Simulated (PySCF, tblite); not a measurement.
# C3H9AsB2O3: geometry, infrared bands and NMR shifts

Aim: predict the infrared bands and NMR shifts of C3H9AsB2O3 (`C=C[C@@H](B(O)O)B(O)[AsH2]`).

Computed with tblite 0.8.0 and PySCF 2.14.0, with density-fitted response routines of our own, on a single molecule in the gas phase. Atoms are numbered from 0 throughout.

## Step 1: Starting geometry

18 atoms, charge 0, multiplicity 1; geometry from: force field or distance geometry start.

Bonds of the start (Å): C0–C1 1.33, C1–C2 1.52, C2–B3 1.59, B3–O4 1.45, B3–O5 1.47, C2–B6 1.59, B6–O7 1.46, B6–As8 2.05, C0–H9 1.09, C0–H10 1.08, C1–H11 1.08, C2–H12 1.12, O4–H13 0.99, O5–H14 0.99, O7–H15 0.98, As8–H16 1.57, As8–H17 1.56.

## Step 2: Geometry optimisation with GFN2-xTB

What the job is given:

```
{"job": {"kind": "relax", "xc": "GFN2-xTB", "basis": "xTB"}, "charge": 0, "multiplicity": 1}
C     -0.782900     2.423400    -0.531400
C     -0.736500     1.130500    -0.844900
C     -0.251500     0.095500     0.164200
B     -1.238600    -1.156700     0.156100
O     -1.517000    -1.893700    -1.065500
O     -1.869800    -1.594700     1.409600
B      1.227400    -0.360000    -0.193000
O      1.551700    -0.888500    -1.509400
As     2.685800    -0.297600     1.242200
H     -1.113600     3.143100    -1.275000
H     -0.526700     2.783000     0.457100
H     -0.982800     0.812800    -1.846100
H     -0.265200     0.524800     1.198400
H     -0.824400    -2.605100    -1.109200
H     -1.229600    -2.234800     1.804000
H      1.829000    -0.101800    -2.025200
H      1.740200    -0.935600     2.313700
H      2.295600     1.161900     1.642800
```

The run is started by

```sh
OMP_NUM_THREADS=1 python probes_run.py task.json out
```

This one command runs all jobs of the session in turn.

What it wrote:

```text
step      E/eV     max force
  0    -763.12849    2.689
  1    -763.49282    1.651
  2    -763.62926    1.220
  3    -763.67214    0.710
  4    -763.71562    0.484
  5    -763.74286    0.448
  6    -763.77310    0.499
  7    -763.81752    0.577
  8    -763.86330    0.727
  9    -763.92503    0.986
 10    -764.01231    1.543
 11    -764.14204    1.251
 12    -764.27503    1.555
 13    -764.51392    1.741
 14    -764.64797    1.136
 15    -764.76536    0.910
 16    -764.87061    1.322
 17    -764.95155    1.187
 18    -765.02128    0.590
 19    -765.07734    0.612
 20    -765.13616    0.709
 21    -765.20297    0.621
 22    -765.24930    0.684
 23    -765.28381    0.498
 24    -765.30352    0.343
 25    -765.31848    0.225
 26    -765.33030    0.192
 27    -765.33846    0.214
 28    -765.34557    0.172
 29    -765.34961    0.139
 30    -765.35276    0.112
 31    -765.35526    0.114
 32    -765.35732    0.100
 33    -765.35909    0.101
 34    -765.36068    0.101
 35    -765.36194    0.081
 36    -765.36301    0.087
 37    -765.36414    0.086
 38    -765.36541    0.086
 39    -765.36656    0.075
 40    -765.36743    0.068
 41    -765.36818    0.063
 42    -765.36914    0.087
 43    -765.37040    0.107
 44    -765.37166    0.091
 45    -765.37265    0.071
 46    -765.37352    0.071
 47    -765.37465    0.083
 48    -765.37617    0.113
 49    -765.37774    0.118
 50    -765.37889    0.092
 51    -765.37976    0.068
 52    -765.38079    0.091
 53    -765.38216    0.117
 54    -765.38353    0.107
 55    -765.38453    0.067
 56    -765.38523    0.056
 57    -765.38582    0.061
 58    -765.38640    0.068
 59    -765.38688    0.053
 60    -765.38723    0.046
 61    -765.38758    0.044
 62    -765.38802    0.071
 63    -765.38853    0.082
 64    -765.38898    0.062
 65    -765.38927    0.034
 66    -765.38951    0.043
 67    -765.38983    0.070
 68    -765.39039    0.092
 69    -765.39123    0.097
 70    -765.39217    0.082
 71    -765.39305    0.091
 72    -765.39391    0.090
 73    -765.39509    0.117
 74    -765.39678    0.140
 75    -765.39919    0.134
 76    -765.40102    0.122
 77    -765.40252    0.115
 78    -765.40390    0.199
 79    -765.40589    0.148
 80    -765.41059    0.099
 81    -765.41376    0.112
 82    -765.41685    0.158
 83    -765.41944    0.108
 84    -765.42189    0.192
 85    -765.42451    0.115
 86    -765.42581    0.085
 87    -765.42707    0.062
 88    -765.42760    0.056
 89    -765.42870    0.084
 90    -765.43019    0.106
 91    -765.43306    0.151
 92    -765.43639    0.187
 93    -765.43436    0.369
 94    -765.44249    0.104
 95    -765.44496    0.092
 96    -765.44967    0.155
 97    -765.45190    0.142
 98    -765.45689    0.155
 99    -765.45979    0.172
100    -765.46728    0.193
101    -765.47227    0.284
102    -765.46733    0.409
103    -765.48130    0.135
104    -765.48422    0.109
105    -765.48775    0.154
106    -765.48918    0.106
107    -765.49030    0.092
108    -765.49222    0.089
109    -765.49419    0.097
110    -765.49590    0.133
111    -765.49749    0.096
112    -765.49876    0.154
113    -765.50018    0.168
114    -765.50212    0.159
115    -765.50491    0.212
116    -765.50819    0.179
117    -765.51162    0.149
118    -765.51503    0.126
119    -765.51773    0.105
120    -765.51924    0.133
121    -765.52042    0.103
122    -765.52176    0.093
123    -765.52335    0.116
124    -765.52502    0.157
125    -765.52727    0.112
126    -765.52968    0.092
127    -765.53064    0.057
128    -765.53152    0.099
129    -765.53245    0.077
130    -765.53318    0.066
131    -765.53356    0.044
132    -765.53386    0.035
133    -765.53419    0.047
134    -765.53452    0.051
135    -765.53489    0.062
136    -765.53536    0.059
137    -765.53599    0.054
138    -765.53678    0.062
139    -765.53758    0.074
140    -765.53823    0.056
141    -765.53883    0.066
142    -765.53947    0.063
143    -765.54029    0.066
144    -765.54103    0.054
145    -765.54156    0.042
146    -765.54194    0.041
147    -765.54226    0.038
148    -765.54258    0.031
149    -765.54285    0.030
150    -765.54300    0.022
151    -765.54308    0.016
152    -765.54313    0.014
153    -765.54318    0.013
154    -765.54325    0.020
155    -765.54335    0.024
156    -765.54348    0.025
157    -765.54362    0.026
158    -765.54376    0.026
159    -765.54389    0.029
160    -765.54400    0.030
161    -765.54410    0.020
162    -765.54417    0.016
163    -765.54422    0.018
164    -765.54426    0.016
165    -765.54429    0.013
166    -765.54432    0.014
167    -765.54435    0.017
168    -765.54439    0.020
169    -765.54444    0.027
170    -765.54453    0.031
171    -765.54463    0.030
172    -765.54471    0.022
173    -765.54477    0.014
174    -765.54481    0.013
175    -765.54483    0.011
176    -765.54485    0.011
177    -765.54487    0.009
```

Relaxation path: (not every step is listed)

```csv
step,energy from step 0 (eV),largest force (eV/Å)
0,0.0000,2.6885
1,-0.3643,1.6508
2,-0.5008,1.2195
3,-0.5436,0.7099
4,-0.5871,0.4843
5,-0.6144,0.4478
6,-0.6446,0.4993
7,-0.6890,0.5775
8,-0.7348,0.7270
24,-2.1750,0.3432
40,-2.2389,0.0684
56,-2.2567,0.0558
72,-2.2654,0.0903
88,-2.2991,0.0556
104,-2.3557,0.1090
120,-2.3907,0.1329
136,-2.4069,0.0588
152,-2.4146,0.0141
168,-2.4159,0.0203
172,-2.4162,0.0220
173,-2.4163,0.0139
174,-2.4163,0.0127
175,-2.4163,0.0114
176,-2.4164,0.0112
177,-2.4164,0.0094
```

Distances of close pairs at the start and the end, largest changes first:

```csv
bond,before (Å),after (Å),change (Å)
B6–O7,1.455,1.334,-0.121
B3–O5,1.470,1.363,-0.108
B3–O4,1.454,1.351,-0.103
As8–H16,1.565,1.500,-0.065
As8–H17,1.563,1.511,-0.052
O4–H13,0.994,0.958,-0.036
C1–C2,1.525,1.491,-0.034
O5–H14,0.987,0.958,-0.029
```

The next job starts from the end point, and lists it.

## Step 3: Infrared spectrum with GFN2-xTB

What the job is given:

```
{"job": {"kind": "ir", "xc": "GFN2-xTB", "basis": "xTB"}, "charge": 0, "multiplicity": 1}
C     -1.051206     2.369839    -0.961299
C     -0.716707     1.092883    -1.041918
C     -0.247532     0.257685     0.100857
B     -0.974604    -1.155995     0.227897
O     -1.848293    -1.569900    -0.715213
O     -0.602833    -1.920098     1.293176
B      1.323539    -0.090009     0.048247
O      2.093566     0.209145    -0.999081
As     2.164613    -1.178903     1.534241
H     -1.370455     2.934311    -1.821460
H     -1.028620     2.903703    -0.024631
H     -0.763301     0.582283    -1.997034
H     -0.415157     0.797714     1.039670
H     -2.235065    -2.440578    -0.613863
H     -1.026713    -2.772091     1.407123
H      1.694400     0.686230    -1.731380
H      1.575584    -0.358378     2.642713
H      3.420025    -0.341523     1.600299
```

What it wrote:

```text
mode    cm-1     km/mol
  1      36.9      2.09
  2      43.5      1.15
  3      60.0      0.36
  4     127.1      0.24
  5     137.9      0.36
  6     180.5      0.06
  7     192.4      2.68
  8     224.0      1.35
  9     257.9      6.06
 10     343.9     12.87
 11     361.3      9.56
 12     397.9      3.16
 13     455.7     35.71
 14     487.0     34.80
 15     515.4      1.51
 16     568.5     18.60
 17     591.8    282.13
 18     650.5     52.53
 19     674.0     41.81
 20     694.3    105.53
 21     713.9     67.05
 22     782.9     27.65
 23     867.5      4.40
 24     881.9     37.57
 25     918.5    240.85
 26     947.3     63.93
 27     967.1     37.28
 28    1015.9    166.27
 29    1022.1     24.18
 30    1043.4    168.77
 31    1052.9    213.69
 32    1136.1     22.25
 33    1192.8    159.34
 34    1244.3    196.89
 35    1265.4    325.72
 36    1282.3    247.22
 37    1302.8     53.69
 38    1422.3     15.47
 39    1702.8     45.70
 40    1860.9    793.54
 41    1922.1    710.90
 42    2914.6     38.90
 43    3035.4     43.83
 44    3091.0     27.85
 45    3114.2     70.29
 46    3521.2     16.02
 47    3590.0      3.73
 48    3595.6      3.65
```

Which atoms move in the most intense modes:

```csv
cm⁻¹,km/mol,atoms
592,282.1,"H13 29 %, B3 26 %, H14 16 %, O4 11 %"
918,240.8,"H13 58 %, H14 29 %"
1053,213.7,"H12 52 %, C2 17 %, H11 11 %"
1244,196.9,"B3 31 %, H12 21 %, H11 13 %, C2 13 %"
1265,325.7,"B3 40 %, B6 26 %, O7 11 %"
1282,247.2,"B6 39 %, B3 28 %, O7 17 %"
1861,793.5,H17 99 %
1922,710.9,H16 99 %
```

## Step 4: NMR shieldings: PBE0/pcSseg-1

Settings changed since step 3:

```diff
@@ -1,2 +1,2 @@
-{"job": {"kind": "ir", "xc": "GFN2-xTB", "basis": "xTB"}, "charge": 0, "multiplicity": 1}
+{"job": {"kind": "nmr", "xc": "PBE0", "basis": "pcSseg-1"}, "charge": 0, "multiplicity": 1}
 C     -1.051206     2.369839    -0.961299
```

With the program's defaults for keys left out, this is: GIAO PBE0/pcSseg-1 NMR shielding, non-relativistic, gas phase.

What it wrote:

```text
coarse grid: 71024 points
cycle   1  E = -2629.9101405006  dE =  4.497e-01  |g| = 1.244e+00  |ddm| = 3.920e+00
cycle   2  E = -2629.7360949338  dE =  1.740e-01  |g| = 1.529e+00  |ddm| = 1.824e+00
cycle   3  E = -2630.1211162958  dE = -3.850e-01  |g| = 2.181e-01  |ddm| = 1.199e+00
cycle   4  E = -2630.1286663921  dE = -7.550e-03  |g| = 7.155e-02  |ddm| = 1.895e-01
cycle   5  E = -2630.1295923988  dE = -9.260e-04  |g| = 1.987e-02  |ddm| = 6.939e-02
cycle   6  E = -2630.1296607761  dE = -6.838e-05  |g| = 4.895e-03  |ddm| = 1.628e-02
cycle   7  E = -2630.1296659162  dE = -5.140e-06  |g| = 1.383e-03  |ddm| = 4.731e-03
final grid: 151088 points
cycle   8  E = -2630.1296706469  dE =  6.491e-07  |g| = 2.225e-03  |ddm| = 3.776e-03
cycle   9  E = -2630.1296682616  dE =  2.385e-06  |g| = 3.786e-03  |ddm| = 4.604e-03
cycle  10  E = -2630.1296718984  dE = -3.637e-06  |g| = 2.029e-04  |ddm| = 2.925e-03
cycle  11  E = -2630.1296719092  dE = -1.072e-08  |g| = 3.347e-05  |ddm| = 2.351e-04
cycle  12  E = -2630.1296719093  dE = -1.573e-10  |g| = 9.718e-06  |ddm| = 2.825e-05
converged SCF energy = -2630.1296719093

GIAO shielding tensors (ppm)
atom      isotropic    diamagn.    paramagn.     s11        s22        s33       span
  0 C       65.554     253.878    -188.324    -45.848     86.433    156.077    201.924
  1 C       43.276     257.614    -214.339    -77.911     44.491    163.248    241.159
  2 C      141.182     259.852    -118.669    118.507    135.757    169.282     50.775
  3 B       72.161     196.380    -124.219     56.029     67.652     92.802     36.773
  4 O      211.780     385.992    -174.212    125.963    248.954    260.423    134.460
  5 O      202.767     388.753    -185.986    122.878    237.992    247.431    124.553
  6 B       39.346     190.885    -151.539    -13.392     38.420     93.010    106.401
  7 O      135.609     383.860    -248.250    -10.690    108.015    309.503    320.193
  8 As    1877.341    2877.688   -1000.347   1723.417   1894.081   2014.525    291.108
  9 H       26.381      29.061      -2.680     23.016     25.335     30.794      7.778
 10 H       26.526      32.056      -5.531     23.059     25.494     31.024      7.965
 11 H       25.390      33.140      -7.750     22.344     25.562     28.263      5.918
 12 H       29.173      35.356      -6.182     25.283     29.828     32.410      7.126
 13 H       28.168      30.330      -2.162     22.462     23.309     38.732     16.270
 14 H       28.294      31.243      -2.949     22.503     24.034     38.346     15.843
 15 H       25.018      31.791      -6.773     19.350     24.026     31.678     12.328
 16 H       29.410      30.455      -1.045     21.839     26.304     40.087     18.248
 17 H       29.401      29.262       0.140     22.107     24.053     42.043     19.936
```

Run time: 49 s. Hardware: 1 thread of Intel Xeon Platinum 8488C, shared host; peak memory 1.1 GiB.

The references, computed at this level on geometries of the same kind, shield at (ppm): 1H TMS 31.72, 13C TMS 186.9, 17O H2O 336.1, 11B BF3·OEt2 100.1, 75As AsH3 1989. Their shielding less the atom's gives the shift. The references are single molecules in the gas phase, so shifts against H2O, NH3, PH3, H3PO4 or CFCl3 are not on the usual liquid scales and can be off by tens of ppm. Shifts against hydride references such as AlH4− lie on their own scale. Atoms listed in one row are averaged.

```csv
atoms,environment,σ (ppm),δ (ppm)
C1,alkene CH,43.3,143.6
C0,terminal =CH2 carbon,65.6,121.4
C2,allylic sp3 CH bonded to 2 B,141.2,45.7
H15,hydrogen on an oxygen bonded to B,25.02,6.70
H11,hydrogen on an alkene CH,25.39,6.33
H9,hydrogen on a terminal =CH2 carbon,26.38,5.34
H10,hydrogen on a terminal =CH2 carbon,26.53,5.19
"H13, H14",hydrogen on an oxygen bonded to B,28.23,3.49
H12,hydrogen on an allylic sp3 CH bonded to 2 B,29.17,2.54
"H16, H17",hydrogen on an arsenic bonded to B,29.41,2.31
B6,"boron bonded to C, As, O",39.3,60.7
B3,"boron bonded to C, 2 O",72.2,27.9
O7,"oxygen bonded to B, H",135.6,200.5
"O4, O5","oxygen bonded to B, H",207.3,128.8
As8,"arsenic bonded to B, 2 H",1877,111
```

Charges from the same density, by scheme (e):

```csv
atoms,Mulliken,IAO,Hirshfeld,ESP fit
C0,-0.14,-0.34,-0.11,-0.52
C1,-0.24,-0.12,-0.04,-0.11
C2,-0.59,-0.43,-0.18,-0.20
B3,0.62,0.51,0.25,0.70
"O4, O5",-0.41,-0.54,-0.24,-0.70
B6,0.48,0.24,0.16,0.37
O7,-0.36,-0.49,-0.23,-0.53
As8,-0.24,0.09,0.01,-0.25
```

Mayer bond orders: C0–C1 1.98, C1–C2 1.03, C2–B3 0.88, B3–O4 1.26, B3–O5 1.20, C2–B6 0.88, B6–O7 1.35, B6–As8 1.00.

## Step 5: Outcome

```
                                                               quantity                                         value
                              strongest single infrared mode (GFN2-xTB)                         1861 cm⁻¹, 794 km/mol
                                           zero-point energy (GFN2-xTB)                                 77.8 kcal/mol
                                 13C shifts against TMS (PBE0/pcSseg-1)                        143.6, 121.4, 45.7 ppm
 1H shifts against TMS (PBE0/pcSseg-1, means over atoms taken as alike)  6.70, 6.33, 5.34, 5.19, 3.49, 2.54, 2.31 ppm
                            11B shifts against BF3·OEt2 (PBE0/pcSseg-1)                                60.7, 27.9 ppm
17O shifts against H2O (PBE0/pcSseg-1, means over atoms taken as alike)                              200.5, 128.8 ppm
                               75As shifts against AsH3 (PBE0/pcSseg-1)                                       111 ppm
```

In words: Over 177 steps the energy fell by 2.416 eV; of the close pairs, B6–O7 changed most, 1.455 to 1.334 Å. All 48 modes are real, so the xTB geometry is a minimum. The strongest single mode, at 1861 cm⁻¹, moves mainly H17. Unscaled tight-binding wavenumbers are off by several per cent, some by more. Its intensities can rank the bands wrongly. The most deshielded carbon is C1 (alkene CH), at 143.6 ppm: an sp2 carbon of a C=C bond. At PBE0/pcSseg-1: The widest tensor belongs to O7: span 320 ppm, with a paramagnetic part of -248 ppm. Spin-orbit coupling is left out, which matters for shieldings and couplings at and beside the heavy atoms.
